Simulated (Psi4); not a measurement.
# SnH3 (SMILES [SnH3]) at UM11/LANL2DZ (core potential, Cartesian functions)

What is the vertical doublet–quartet gap of SnH3 at UM11/LANL2DZ (core potential, Cartesian functions)? 

Program for the calculation: Psi4 1.11.

1 further run of the same task is left out (it didn't finish).

**1. Starting point**

The species is SnH3 (4 atoms), meant as a doublet with charge 0. SMILES: `[SnH3]`. The coordinates come from a PBE0-D4/def2-TZVP relaxation.

Bond lengths: Sn1–H2 1.715 Å, Sn1–H3 1.715 Å, Sn1–H4 1.715 Å. Angles: H2–Sn1–H3 109.6°, H2–Sn1–H4 109.6°, H3–Sn1–H4 109.6°.

**2. The charge distribution at UM11/LANL2DZ (core potential, Cartesian functions)**

File job.in:

```
memory 1600 mb

molecule {
  0 2
  Sn
  H 1 r2
  H 1 r3 2 a3
  H 1 r4 3 a4 2 d4

  r2 = 1.714805
  r3 = 1.714782
  a3 = 109.64397
  r4 = 1.714845
  a4 = 109.64518
  d4 = -120.42759
  no_reorient
  no_com
}

set globals {
  reference uks
  scf_type pk
}

energy_value, wavefunction = energy('m11/LANL2DZ', return_wfn=True)
oeprop(wavefunction, 'QUADRUPOLE', 'MULTIPOLE(3)', 'ESP_AT_NUCLEI', 'WIBERG_LOWDIN_INDICES', title='M11')
```

On the command line:

```bash
$ psi4 -n 1 job.in job.out
```

job.out:

```text
[...]
    !!!  WARNING: ECP capability is in beta. Please check occupations closely.  !!!
[...]
  Running in c1 symmetry.
[...]
  Nuclear repulsion =    4.269421026181731
[...]
  Multiplicity = 2
[...]
  Nalpha       = 4
  Nbeta        = 3
[...]
    Number of basis functions: 14
[...]
   @UKS iter   1:    -5.08358974523568   -6.29112e-01   5.67459e-03 DIIS/ADIIS
[...]
   @UKS iter   8:    -5.09329270840610   -1.90655e-09   5.26565e-07 DIIS
[...]
   @S^2 Observed:                7.518274803E-01
[...]
    Orbital Energies [Eh]
    ---------------------
    Alpha Occupied:
       1A     -0.627136     2A     -0.433987     3A     -0.433964
       4A     -0.295637
    Alpha Virtual:
       5A      0.100556     6A      0.100578     7A      0.132027
       8A      0.284681     9A      0.284690    10A      0.292609
      11A      1.018115    12A      1.114041    13A      1.114186
      14A     11.795577
    Beta Occupied:
[...]
  @UKS Final Energy:    -5.09329270840610
   => Energetics <=
    Nuclear Repulsion Energy =              4.2694210261817309
    One-Electron Energy =                 -15.0187158547276169
    Two-Electron Energy =                   6.3836909569537843
    DFT Exchange-Correlation Energy =      -0.7276888368139970
    Empirical Dispersion Energy =           0.0000000000000000
    VV10 Nonlocal Energy =                  0.0000000000000000
    Total Energy =                         -5.0932927084060982
[...]
 Multipole Moments:
 ------------------------------------------------------------------------------------
     Multipole            Electronic (a.u.)      Nuclear  (a.u.)        Total (a.u.)
 ------------------------------------------------------------------------------------
 L = 1.  Multiply by 2.5417464519 to convert [e a0] to [Debye]
 Dipole X            :         -2.7144498            2.4805845           -0.2338652
 Dipole Y            :         -1.5534717            1.4197584           -0.1337133
 Dipole Z            :         -1.0953402            1.0007640           -0.0945763
 Magnitude           :                                                    0.2855115
 L = 2.  Multiply by 1.3450342976 to convert [e a0^2] to [Debye ang]
 Quadrupole XX       :        -21.0195755            6.8150952          -14.2044803
 Quadrupole XY       :          4.3534048           -4.1307427            0.2226622
[...]
```

It took 4.5 s on 1 thread of AMD EPYC 7R43 (Zen 3), shared host; peak memory 0.28 GiB.

**3. The quartet at the same level**

File job.dat:

```
memory 1600 MB

molecule system {
  0 4
  Sn     0.280200    -0.211600    -0.271700
  H      1.055200     0.011000     1.241700
  H     -1.125000    -1.172200    -0.064000
  H     -0.154900     1.312500    -0.926300
  no_reorient
  no_com
}

set reference uks
set scf_type pk

E, wfn = energy('m11/LANL2DZ', return_wfn=True)
oeprop(wfn, 'QUADRUPOLE', 'MULTIPOLE(3)', 'ESP_AT_NUCLEI', 'WIBERG_LOWDIN_INDICES')
```

On the command line:

```bash
$ psi4 -i job.dat -o job.out -n 1
```

job.out:

```text
[...]
    !!!  WARNING: ECP capability is in beta. Please check occupations closely.  !!!
[...]
  Running in c1 symmetry.
[...]
  Nuclear repulsion =    4.269420759898028
[...]
  Multiplicity = 4
[...]
  Nalpha       = 5
  Nbeta        = 2
[...]
    Number of basis functions: 14
[...]
   @UKS iter   1:    -4.74775551979677   -2.89923e-01   9.04636e-03 DIIS/ADIIS
[...]
   @UKS iter  19:    -4.78771516916308   -2.50325e-09   8.12919e-07 DIIS
[...]
   @S^2 Observed:                3.754597800E+00
[...]
    Orbital Energies [Eh]
    ---------------------
    Alpha Occupied:
       1A     -0.677332     2A     -0.530994     3A     -0.464653
       4A     -0.321338     5A     -0.126737
    Alpha Virtual:
       6A      0.066511     7A      0.100145     8A      0.240041
       9A      0.272607    10A      0.282521    11A      0.958070
      12A      1.038457    13A      1.094180    14A     11.781085
    Beta Occupied:
       1A     -0.571182     2A     -0.403529
[...]
  @UKS Final Energy:    -4.78771516916308
   => Energetics <=
    Nuclear Repulsion Energy =              4.2694207598980283
    One-Electron Energy =                 -14.5634330340059677
    Two-Electron Energy =                   6.2142740262545608
    DFT Exchange-Correlation Energy =      -0.7079769213096987
    Empirical Dispersion Energy =           0.0000000000000000
    VV10 Nonlocal Energy =                  0.0000000000000000
    Total Energy =                         -4.7877151691630768
[...]
 Multipole Moments:
 ------------------------------------------------------------------------------------
     Multipole            Electronic (a.u.)      Nuclear  (a.u.)        Total (a.u.)
 ------------------------------------------------------------------------------------
 L = 1.  Multiply by 2.5417464519 to convert [e a0] to [Debye]
 Dipole X            :         -1.6155268            1.6933836            0.0778567
 Dipole Y            :          1.2271336           -1.3135486           -0.0864150
 Dipole Z            :          1.4830276           -1.5786772           -0.0956496
 Magnitude           :                                                    0.1505924
 L = 2.  Multiply by 1.3450342976 to convert [e a0^2] to [Debye ang]
 Quadrupole XX       :        -25.0473602            9.7029910          -15.3443692
 Quadrupole XY       :         -4.3027736            3.1777644           -1.1250092
[...]
```

It took 10 s on 1 thread of AMD EPYC 7R43 (Zen 3), shared host; peak memory 0.29 GiB.

**4. Outcome**

At UM11/LANL2DZ (core potential, Cartesian functions):

```
                                        quantity        value
                           doublet: total energy  -5.09329 Eh
                          doublet: dipole moment       0.73 D
     doublet: HOMO energy (highest over α and β)     -8.04 eV
      doublet: LUMO energy (lowest over α and β)     -1.10 eV
                                   doublet: ⟨S²⟩        0.752
                           quartet: total energy  -4.78772 Eh
                          quartet: dipole moment       0.38 D
     quartet: HOMO energy (highest over α and β)     -3.45 eV
                                   quartet: ⟨S²⟩        3.755
vertical energy of the quartet above the doublet     8.315 eV
```

What this shows: At this shape the quartet lies 8.32 eV (802 kJ/mol) above the doublet.
